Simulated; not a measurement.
# Sc2Ta: one candidate structure

Where does Sc2Ta go from the start given, cubic Laves (C15) type (Fd-3m, No. 227)?

Method: DFT PBE, scalar-relativistic, plane waves, PAW.

### 1 The starting structure

The structure is cubic, space group Fd-3m (No. 227). Conventional cell: a = 7.642 Å, b = 7.642 Å, c = 7.642 Å, α = 90.00°, β = 90.00°, γ = 90.00°. Around Sc (site symmetry -3m) lie 6 Sc at 2.70 Å. Ta (site symmetry -43m) has 12 Sc at 3.17 Å and 4 Ta at 3.31 Å as nearest neighbours.

Structure file:

```cif
data_structure
_symmetry_space_group_name_H-M 'Fd-3m:1'
_symmetry_Int_Tables_number 227
_cell_length_a 7.6415
_cell_length_b 7.6415
_cell_length_c 7.6415
_cell_angle_alpha 90.000
_cell_angle_beta 90.000
_cell_angle_gamma 90.000
_cell_volume 446.21
loop_
_atom_site_label
_atom_site_type_symbol
_atom_site_symmetry_multiplicity
_atom_site_Wyckoff_symbol
_atom_site_fract_x
_atom_site_fract_y
_atom_site_fract_z
_atom_site_occupancy
Sc1 Sc 16 c 0.12500 0.12500 0.12500 1
Ta1 Ta 8 b 0.00000 0.00000 0.50000 1
```

### 2 Quick check of gap, pressure and forces

The input, input.yaml:

```yaml
crystal:
  lattice:
    - [0.0, 3.8207534281, 3.8207534281]
    - [3.8207534281, 0.0, 3.8207534281]
    - [3.8207534281, 3.8207534281, 0.0]
  atoms:
    - { symbol: Sc, position: [0.625, 0.625, 0.625] }
    - { symbol: Sc, position: [0.125, 0.625, 0.625] }
    - { symbol: Sc, position: [0.625, 0.625, 0.125] }
    - { symbol: Sc, position: [0.625, 0.125, 0.625] }
    - { symbol: Ta, position: [0.0, 0.0, 0.0] }
    - { symbol: Ta, position: [0.25, 0.25, 0.25] }
basis:
  ecutwfc: 420
kpoints:
  mp_grid: { grid: [4, 4, 4] }
hamiltonian:
  xc: pbe
scf:
  occupations: { method: gaussian, width: 0.1 }
  lower_state_search: "off"
output:
  forces: true
  stress: true
  eigenvalues: true
```

Started as:

```
$ dft run input.yaml --threads 1 --pin off --max-ram 2560MiB --backend cpu --events-out ev --progress --plain --runs-dir out
```

Log, shortened:

```text
[...]
SCF converged after 7 iterations
Free energy (F): -28403.399847 eV
[...]
E sigma→0 (E₀):  -28403.386881 eV
Entropy (-TS):   -0.025932 eV (-4.322 meV/atom)
Fermi energy:    14.400203 eV
[...]
--- Forces (eV/Å), atoms counted from 1 ---
  atom   1  Sc     0.00000000    -0.00000000    -0.00000000
  atom   2  Sc     0.00000000    -0.00000000     0.00000000
  atom   3  Sc     0.00000000    -0.00000000     0.00000000
  atom   4  Sc     0.00000000    -0.00000000     0.00000000
  atom   5  Ta    -0.00000000    -0.00000000     0.00000000
  atom   6  Ta    -0.00000000    -0.00000000    -0.00000000
[...]
--- Stress (GPa, compression-positive) ---
       12.211407      -0.000000      -0.000000
        0.000000      12.211407      -0.000000
       -0.000000       0.000000      12.211407
  P = ⅓ Tr σ = 12.2114 GPa (122.114 kbar)
--- Band table (eV; the first three rows and the last of 8) ---
[...]
```

It took 6.2 s on 1 thread of Intel Xeon at 2.50GHz (Skylake/Cascade Lake), shared host; peak memory 0.41 GiB.

From the probe: pressure 12.2 GPa, largest force 0.00 eV/Å, gap on this mesh none (metal). Stress or forces are large, so a loose relaxation on a coarse mesh comes first.

### 3 A loose first relaxation

input.yaml, as its differences from that of step 2:

```diff
@@ -25 +25,6 @@
   eigenvalues: true
+relax:
+  adjacent_minimum: "off"
+  f_tol: 0.04
+  max_steps: 70
+  cell: { stress_tol: 0.4 }
```

Started as:

```
$ dft run input.yaml --threads 1 --pin off --max-ram 2560MiB --backend cpu --events-out ev --progress --plain --runs-dir out
```

Log:

```text
Warning: RAYON_NUM_THREADS=1 ignored (pool sized by the plan → 1); use --threads N
Engine: dft, x86_64-unknown-linux-gnu
Pseudopotentials: kind: paw
Pseudopotential: Sc, paw, valence charge 11, recommended cutoff 420 eV (normal), Sc.paw
Pseudopotential: Ta, paw, valence charge 13, recommended cutoff 420 eV (normal), Ta.paw
Functional definition: PBE
  parameter kappa = 0.804
  parameter beta = 0.06672455060314922
  exchange = pbe_x(kappa = kappa, mu = beta*pi^2/3)
  correlation = pbe_c(beta = beta)
Crystal: 6 atoms, lattice volume = 111.552 Å³
Basis set: ecut = 420 eV, 2133 PW (Γ), exchange–correlation on 80×80×80 points (8 copies of the dense FFT grid, shifted against one another)
Bands: 42, of which v1, the nominal top of the filled ones, is band 35 counted from 1 (34 counted from 0)
Symmetry: 48 space group operations
Space group: Fd-3m (ITA 227), of the structure as read, at distance tolerance 4.8e-5 Å
k-points: 8 of 64
Non-local potential: Sc, projectors of the file, l = 0: 3, l = 1: 2, l = 2: 3, l = 3: 1
Non-local potential: Ta, projectors of the file, l = 0: 3, l = 1: 2, l = 2: 2, l = 3: 1
PAW form: soft (Blöchl's): semilocal exchange-correlation on the pseudo side does not see the compensation charge
PAW one-centre angular grid: Sc, 590 points (default); XC on 64 Gauss nodes
PAW one-centre angular grid: Ta, 590 points (default); XC on 64 Gauss nodes
Initial density: superposition of atomic densities (neutral atoms: chi_scale 0, normalization atom), corrected by the library's trained network
Initial wavefunctions: pseudopotential atomic-orbital guess
Functional: x = pbe(κ = 0.804, μ = 0.2195149727645171), c = pbe(β = 0.06672455060314922)
SCF iter   1: F=—  HF=-28403.404343 eV  |F-HF|=—  |Δ(HF+E_count)|=         —  Δρ=6.72e-3  dr2=5.30e-2  ethr=1.77e-3  ⟨swp⟩=5.6  Hψ=1349  notcnv=0
preconditioner: auto → Kerker (q_TF=auto, 2.524 Å⁻¹)  [metal: Δε(μ)=0.082 eV  Ē_g=2.488 eV  σ=0.100 eV  W_gap=0.44  n_scr=26 (ndim 8)  ℏωp=16.5 eV  f_vac=0.000  D(μ)=5.11/eV (n_scr^D=58)]
SCF iter   2: F=—  HF=-28403.400542 eV  |F-HF|=—  |Δ(HF+E_count)|=   3.80e-3  Δρ=3.94e-3  dr2=1.79e-2  ethr=7.57e-5  ⟨swp⟩=1.5  Hψ=411  notcnv=0
SCF iter   3: F=—  HF=-28403.399893 eV  |F-HF|=—  |Δ(HF+E_count)|=   6.48e-4  Δρ=6.55e-4  dr2=7.02e-4  ethr=2.56e-5  ⟨swp⟩=2.0  Hψ=410  notcnv=0
SCF iter   4: F=—  HF=-28403.399844 eV  |F-HF|=—  |Δ(HF+E_count)|=   4.97e-5  Δρ=2.66e-4  dr2=6.83e-5  ethr=1.00e-6  ⟨swp⟩=2.0  Hψ=386  notcnv=0
SCF iter   5: F=—  HF=-28403.399847 eV  |F-HF|=—  |Δ(HF+E_count)|=   3.46e-6  Δρ=4.41e-5  dr2=2.16e-6  ethr=9.75e-8  ⟨swp⟩=2.1  Hψ=408  notcnv=0
SCF iter   6: F=—  HF=-28403.399847 eV  |F-HF|=—  |Δ(HF+E_count)|=   1.29e-7  Δρ=9.46e-6  dr2=1.29e-7  ethr=3.08e-9  ⟨swp⟩=2.5  Hψ=481  notcnv=0
SCF iter   7: F=-28403.399847 eV  HF=-28403.399847 eV  |F-HF|=9.59e-9  |Δ(HF+E_count)|=   1.34e-8  Δρ=2.53e-6  dr2=1.33e-8  ethr=1.43e-10  ⟨swp⟩=6.4  Hψ=1086  notcnv=0
SCF 1 converged in 7 iterations: F = -28403.399847 eV  dr2 = 1.33e-8
relax step   1: F+E_penalty+E_count = -28403.39984712 eV  Δ(F+E_penalty+E_count) = +0.000e0 eV  max|allowed force component| = 2.313e-18 eV/Å  Δτ_max = 0.0000 Å  P = +12.211 GPa  Ω = 111.552 Å³  (7 SCF iters, dr2 threshold 1.00e-7 eV, accepted)
Crystal: 6 atoms, lattice volume = 128.675 Å³
Basis set: ecut = 420 eV, 2565 PW (Γ), exchange–correlation on 80×80×80 points (8 copies of the dense FFT grid, shifted against one another)
Initial density: handed on by an earlier stage of this run
Initial wavefunctions: those handed on with the density
iter 1 solved again at ethr=1.50e-3 eV; its pass at ethr=3.10e-3 eV (dr2=1.05e0 eV) is discarded
SCF iter   1: F=—  HF=-28403.972150 eV  |F-HF|=—  |Δ(HF+E_count)|=         —  Δρ=1.46e-2  dr2=1.06e0  ethr=1.50e-3  ⟨swp⟩=1.0  Hψ=1863  notcnv=0
preconditioner: auto → Kerker (q_TF=auto, 2.465 Å⁻¹)  [metal: Δε(μ)=0.060 eV  Ē_g=2.316 eV  σ=0.100 eV  W_gap=0.33  n_scr=26 (ndim 8)  ℏωp=15.4 eV  f_vac=0.000  D(μ)=13.65/eV (n_scr^D=168)]
SCF iter   2: F=—  HF=-28403.879752 eV  |F-HF|=—  |Δ(HF+E_count)|=   9.24e-2  Δρ=5.46e-3  dr2=1.54e-1  ethr=1.50e-3  ⟨swp⟩=2.4  Hψ=428  notcnv=0
SCF iter   3: F=—  HF=-28403.863419 eV  |F-HF|=—  |Δ(HF+E_count)|=   1.63e-2  Δρ=9.14e-4  dr2=1.20e-3  ethr=2.20e-4  ⟨swp⟩=1.9  Hψ=397  notcnv=0
SCF iter   4: F=—  HF=-28403.863420 eV  |F-HF|=—  |Δ(HF+E_count)|=   1.59e-7  Δρ=1.48e-4  dr2=2.52e-5  ethr=1.71e-6  ⟨swp⟩=2.0  Hψ=451  notcnv=0
SCF iter   5: F=—  HF=-28403.863412 eV  |F-HF|=—  |Δ(HF+E_count)|=   7.11e-6  Δρ=2.06e-5  dr2=8.81e-7  ethr=3.61e-8  ⟨swp⟩=2.0  Hψ=436  notcnv=0
SCF iter   6: F=-28403.863412 eV  HF=-28403.863412 eV  |F-HF|=1.74e-9  |Δ(HF+E_count)|=   3.64e-8  Δρ=4.00e-6  dr2=1.54e-8  ethr=8.57e-10  ⟨swp⟩=7.1  Hψ=1258  notcnv=0
SCF 2 converged in 6 iterations: F = -28403.863412 eV  dr2 = 1.54e-8
relax step   2: F+E_penalty+E_count = -28403.86341248 eV  Δ(F+E_penalty+E_count) = -4.636e-1 eV  max|allowed force component| = 5.782e-18 eV/Å  Δτ_max = 0.0000 Å  P = -1.811 GPa  Ω = 128.675 Å³  energy of the carried Pulay correction = -4.239e-3 eV  (6 SCF iters, dr2 threshold 6.00e-7 eV, accepted)
Crystal: 6 atoms, lattice volume = 126.175 Å³
Basis set: ecut = 420 eV, 2445 PW (Γ), exchange–correlation on 80×80×80 points (8 copies of the dense FFT grid, shifted against one another)
iter 1 solved again at ethr=2.22e-5 eV; its pass at ethr=3.10e-3 eV (dr2=1.55e-2 eV) is discarded
SCF iter   1: F=—  HF=-28403.882556 eV  |F-HF|=—  |Δ(HF+E_count)|=         —  Δρ=1.88e-3  dr2=1.67e-2  ethr=2.22e-5  ⟨swp⟩=2.0  Hψ=1461  notcnv=0
preconditioner: auto → Kerker (q_TF=auto, 2.473 Å⁻¹)  [metal: Δε(μ)=0.006 eV  Ē_g=2.275 eV  σ=0.100 eV  W_gap=0.04  n_scr=26 (ndim 8)  ℏωp=15.5 eV  f_vac=0.000  D(μ)=12.05/eV (n_scr^D=168)]
SCF iter   2: F=—  HF=-28403.881096 eV  |F-HF|=—  |Δ(HF+E_count)|=   1.46e-3  Δρ=7.73e-4  dr2=2.90e-3  ethr=2.22e-5  ⟨swp⟩=1.8  Hψ=348  notcnv=0
SCF iter   3: F=—  HF=-28403.880836 eV  |F-HF|=—  |Δ(HF+E_count)|=   2.60e-4  Δρ=1.36e-4  dr2=2.18e-5  ethr=4.14e-6  ⟨swp⟩=1.9  Hψ=393  notcnv=0
SCF iter   4: F=—  HF=-28403.880833 eV  |F-HF|=—  |Δ(HF+E_count)|=   3.73e-6  Δρ=4.12e-5  dr2=6.84e-6  ethr=3.11e-8  ⟨swp⟩=2.4  Hψ=561  notcnv=0
iter 5 did not close the SCF: its close was put off for the readings that it lacked (scf_convergence_deferred on its scf_iter line)
SCF iter   5: F=-28403.880832 eV  HF=-28403.880832 eV  |F-HF|=2.22e-7  |Δ(HF+E_count)|=   5.82e-7  Δρ=9.68e-6  dr2=2.98e-7  ethr=9.78e-9  ⟨swp⟩=1.9  Hψ=378  notcnv=0
SCF iter   6: F=-28403.880832 eV  HF=-28403.880832 eV  |F-HF|=2.18e-11  |Δ(HF+E_count)|=   1.24e-8  Δρ=1.06e-6  dr2=1.30e-9  ethr=4.26e-10  ⟨swp⟩=3.2  Hψ=1121  notcnv=0
SCF 3 converged in 6 iterations: F = -28403.880832 eV  dr2 = 1.30e-9
relax step   3: F+E_penalty+E_count = -28403.88083195 eV  Δ(F+E_penalty+E_count) = -1.742e-2 eV  max|allowed force component| = 1.667e-17 eV/Å  Δτ_max = 0.0000 Å  P = -0.324 GPa  Ω = 126.175 Å³  energy of the carried Pulay correction = -3.658e-3 eV  (6 SCF iters, dr2 threshold 6.00e-7 eV, accepted)
Initial wavefunctions: pseudopotential atomic-orbital guess (no wavefunctions were taken with the density)
iter 1 solved again at ethr=2.70e-6 eV; its pass at ethr=3.10e-3 eV (dr2=1.89e-3 eV) is discarded
SCF iter   1: F=—  HF=-28403.884237 eV  |F-HF|=—  |Δ(HF+E_count)|=         —  Δρ=3.93e-4  dr2=1.08e-5  ethr=2.70e-6  ⟨swp⟩=2.6  Hψ=2082  notcnv=0
eigensolver tolerance schedule: the retry pair's looser diagonalisation over-reported the residual by 173.72 of it (diagonalisation noise at 0.18 of the residual, at the tolerance the schedule requests for it); recorded, not acted on — ethr = c·dr2/N_el stays at c = 1.0e-1
preconditioner: auto → Kerker (q_TF=auto, 2.473 Å⁻¹)  [metal: Δε(μ)=0.015 eV  Ē_g=2.283 eV  σ=0.100 eV  W_gap=0.08  n_scr=26 (ndim 8)  ℏωp=15.5 eV  f_vac=0.000  D(μ)=12.08/eV (n_scr^D=168)]
SCF iter   2: F=—  HF=-28403.884488 eV  |F-HF|=—  |Δ(HF+E_count)|=   2.52e-4  Δρ=2.02e-4  dr2=3.02e-6  ethr=1.54e-8  ⟨swp⟩=2.0  Hψ=406  notcnv=0
SCF iter   3: F=—  HF=-28403.884587 eV  |F-HF|=—  |Δ(HF+E_count)|=   9.85e-5  Δρ=7.19e-6  dr2=2.05e-8  ethr=4.31e-9  ⟨swp⟩=2.0  Hψ=617  notcnv=0
iter 4 did not close the SCF: its close was put off for the readings that it lacked (scf_convergence_deferred on its scf_iter line)
SCF iter   4: F=-28403.884587 eV  HF=-28403.884587 eV  |F-HF|=2.45e-9  |Δ(HF+E_count)|=   2.99e-8  Δρ=1.71e-6  dr2=1.93e-9  ethr=2.93e-11  ⟨swp⟩=2.6  Hψ=484  notcnv=0
iter 5 did not close the SCF: its close was put off for the readings that it lacked (scf_convergence_deferred on its scf_iter line)
SCF iter   5: F=-28403.884587 eV  HF=-28403.884587 eV  |F-HF|=7.28e-12  |Δ(HF+E_count)|=   3.29e-9  Δρ=2.08e-7  dr2=5.49e-11  ethr=2.76e-12  ⟨swp⟩=2.0  Hψ=401  notcnv=0
SCF iter   6: F=-28403.884587 eV  HF=-28403.884587 eV  |F-HF|=1.82e-11  |Δ(HF+E_count)|=  7.28e-12  Δρ=2.07e-8  dr2=3.59e-13  ethr=1.00e-12  ⟨swp⟩=2.4  Hψ=813  notcnv=0
SCF 4 converged in 6 iterations: F = -28403.884587 eV  dr2 = 3.59e-13
relax step   4: F+E_penalty+E_count = -28403.88458701 eV  Δ(F+E_penalty+E_count) = -3.755e-3 eV  max|allowed force component| = 1.503e-17 eV/Å  Δτ_max = 0.0000 Å  P = -0.323 GPa  Ω = 126.175 Å³  stress off target by 3.23e-1 GPa  SCF on the basis re-selected at this cell (its energy is not comparable with the rows above)  (6 SCF iters)
basis re-selected at this cell: Δ(F+E_penalty+E_count) = -3.755e-3 eV, ΔP = +0.001 GPa vs the last step (what re-selecting the basis moved, of the pressure what is left beyond the Pulay correction that the steps carried, after the strain that the cell walked since its last selection, with what the two solves' SCF thresholds leave and, on support functions, any second-order correction that the steps lacked; it is no measure of the basis error at this ecutwfc). This SCF's stress stands 3.23e-1 GPa from its target on what of the cell is left free (relax.cell.stress_tol is 4.00e-1 GPa) and its largest allowed force component is 1.50e-17 eV/Å (relax.f_tol is 4.00e-2 eV/Å): within both
SCF converged after 6 iterations
Free energy (F): -28403.884587 eV
Harris-Foulkes:  -28403.884587 eV  (|F-HF|=1.82e-11)
Internal energy: -28403.824159 eV  (E = F + TS)
E sigma→0 (E₀):  -28403.854373 eV
Entropy (-TS):   -0.060428 eV (-10.071 meV/atom)
Fermi energy:    12.483352 eV
--- Per-component energies (eV) ---
  E_band       = -882.710429
  E_kinetic    = 1776.578183
  E_local      = -4457.154089  (includes V_loc(G=0)·N_el)
  E_nonlocal   = 365.125834
  E_hartree    = 1523.706163
  E_xc         = -852.729050
  E_vxc        = -922.842106  (∫ρ·V_xc dr)
  E_paw        = -20615.980144  (= ΣΔE_a)
  E_vpaw       = -691.830922  (= ΣTr[D̂ρ^β])
  E_aug_tail   = 0.000343  (compensation charges beyond the density's cutoff)
  E_ewald      = -6143.371399
  E_smearing   = -0.060428  (= −TS)
  E_closure    = -0.000000  (closes the sum)
  Σ components = -28403.884587   (vs F -28403.884587, Δ=0.00e0)
--- Forces (eV/Å), atoms counted from 1 ---
  atom   1  Sc     0.00000000     0.00000000    -0.00000000
  atom   2  Sc     0.00000000    -0.00000000     0.00000000
  atom   3  Sc     0.00000000    -0.00000000     0.00000000
  atom   4  Sc     0.00000000    -0.00000000     0.00000000
  atom   5  Ta    -0.00000000     0.00000000     0.00000000
  atom   6  Ta     0.00000000     0.00000000     0.00000000
  max |Σ_I F_I| component: 6.94e-18 eV/Å
--- Stress (GPa, compression-positive) ---
       -0.323395       0.000000       0.000000
        0.000000      -0.323395       0.000000
        0.000000       0.000000      -0.323395
  P = ⅓ Tr σ = -0.3234 GPa (-3.234 kbar)
--- Band table (eV; the first three rows and the last of 8) ---
  k-point 0: bands = ["-55.2729", "-55.2656", "-36.3201", "-36.0948", "-36.0948", "-36.0948", "-21.7045", "-21.7045", "-21.7045", "-21.6439", "-21.6439", "-21.6439", "-15.8307", "-15.1771", "-15.1771", "-15.1771", "-14.9738", "-14.9738", "-14.5321", "-14.5321", "-14.5321", "-14.4633", "-14.4633", "-14.4633", "6.6026", "10.0594", "10.9621", "10.9621", "10.9621", "11.7307", "11.7307", "11.7307", "11.9707", "11.9707", "12.5192", "12.5192", "12.5192", "13.0067", "13.0067", "14.4825", "14.4825", "14.4825"]
  k-point 1: bands = ["-55.2721", "-55.2664", "-36.2970", "-36.1190", "-36.0949", "-36.0949", "-21.7083", "-21.7083", "-21.7032", "-21.6443", "-21.6403", "-21.6403", "-15.7225", "-15.1461", "-15.1311", "-15.1311", "-14.9404", "-14.9404", "-14.6245", "-14.6052", "-14.6052", "-14.5320", "-14.4750", "-14.4750", "7.1679", "10.1172", "10.5513", "10.9276", "10.9276", "11.2559", "11.8610", "11.8610", "12.2357", "12.2357", "12.4895", "12.5565", "12.5565", "13.1007", "13.1007", "14.3622", "14.4693", "14.4693"]
  k-point 2: bands = ["-55.2711", "-55.2674", "-36.2648", "-36.1523", "-36.0949", "-36.0949", "-21.7117", "-21.7117", "-21.6998", "-21.6468", "-21.6371", "-21.6371", "-15.5962", "-15.0914", "-15.0914", "-14.9927", "-14.9259", "-14.8064", "-14.8064", "-14.7802", "-14.7802", "-14.5319", "-14.4789", "-14.4789", "8.3572", "9.0082", "10.0881", "10.9432", "10.9432", "11.7573", "12.0729", "12.0729", "12.2445", "12.2445", "12.7114", "12.7114", "13.1078", "13.1113", "13.2835", "13.2835", "14.0276", "14.0276"]
  k-point 7: bands = ["-55.2693", "-55.2693", "-36.2089", "-36.2089", "-36.0951", "-36.0951", "-21.7166", "-21.7166", "-21.6744", "-21.6744", "-21.6309", "-21.6309", "-15.3291", "-15.3291", "-15.0001", "-15.0001", "-14.8481", "-14.8481", "-14.8199", "-14.8199", "-14.6299", "-14.6299", "-14.5640", "-14.5640", "9.2830", "9.2830", "10.0369", "10.0369", "11.5514", "11.5514", "11.9694", "11.9694", "12.2576", "12.2576", "12.5719", "12.5719", "12.7161", "12.7161", "13.4153", "13.4153", "13.9615", "13.9615"]
--- Relaxed structure (3 steps of the walk, 3 accepted, 1 SCFs on fresh bases) ---
  F+E_penalty+E_count = -28403.88458701 eV   max|allowed force component| = 1.503e-17 eV/Å   (the final SCF, on the basis selected at the relaxed cell)
  cell:  # Å, volume = 126.1748 Å³
    - [-3.566760423026913e-34, 3.9808958866467488, 3.9808958866467488]
    - [3.9808958866467488, -2.8024546180925734e-34, 3.9808958866467488]
    - [3.9808958866467488, 3.9808958866467488, 5.859677837829928e-34]
  atoms:
    - { symbol: Sc, position: [0.6249999999999999, 0.6249999999999999, 0.6249999999999999] }
    - { symbol: Sc, position: [0.125, 0.6249999999999999, 0.6249999999999998] }
    - { symbol: Sc, position: [0.6249999999999999, 0.6249999999999999, 0.125] }
    - { symbol: Sc, position: [0.6249999999999999, 0.125, 0.6249999999999998] }
    - { symbol: Ta, position: [3.284691325701855e-34, -2.3362223137377914e-34, -8.918048117221608e-36] }
    - { symbol: Ta, position: [0.24999999999999997, 0.24999999999999997, 0.24999999999999997] }
```

Run time: 27 s. Hardware: 1 thread of Intel Xeon at 2.50GHz (Skylake/Cascade Lake), shared host; peak memory 0.43 GiB.

Step by step:

| step | energy from step 1 (eV/cell) | largest force component (eV/Å) | pressure (GPa) | volume (Å³) |
| --- | --- | --- | --- | --- |
| 1 | 0.0000 | 0.0000 | 12.21 | 111.55 |
| 2 | -0.4636 | 0.0000 | -1.81 | 128.67 |
| 3 | -0.4810 | 0.0000 | -0.32 | 126.17 |
| 4 | -0.4847 | 0.0000 | -0.32 | 126.17 |

Step 1 is the start. Step 4 repeats the geometry before it on a plane-wave basis chosen anew for that cell, so its energy need not be comparable with the rows above.

Lengths and angles in the start's conventional setting:

|  | before | after | change |
| --- | --- | --- | --- |
| a (Å) | 7.642 | 7.962 | +4.2 % |
| b (Å) | 7.642 | 7.962 | +4.2 % |
| c (Å) | 7.642 | 7.962 | +4.2 % |
| volume (Å³/atom) | 18.59 | 21.03 | +13.1 % |
| shortest distance (Å) | 2.702 | 2.815 | +4.2 % |
| space group (0.01 Å) | Fd-3m | Fd-3m | same |

The run keeps the 48 symmetry operations of the start, so it could not have lowered the symmetry.

[end of part 1 of 2]
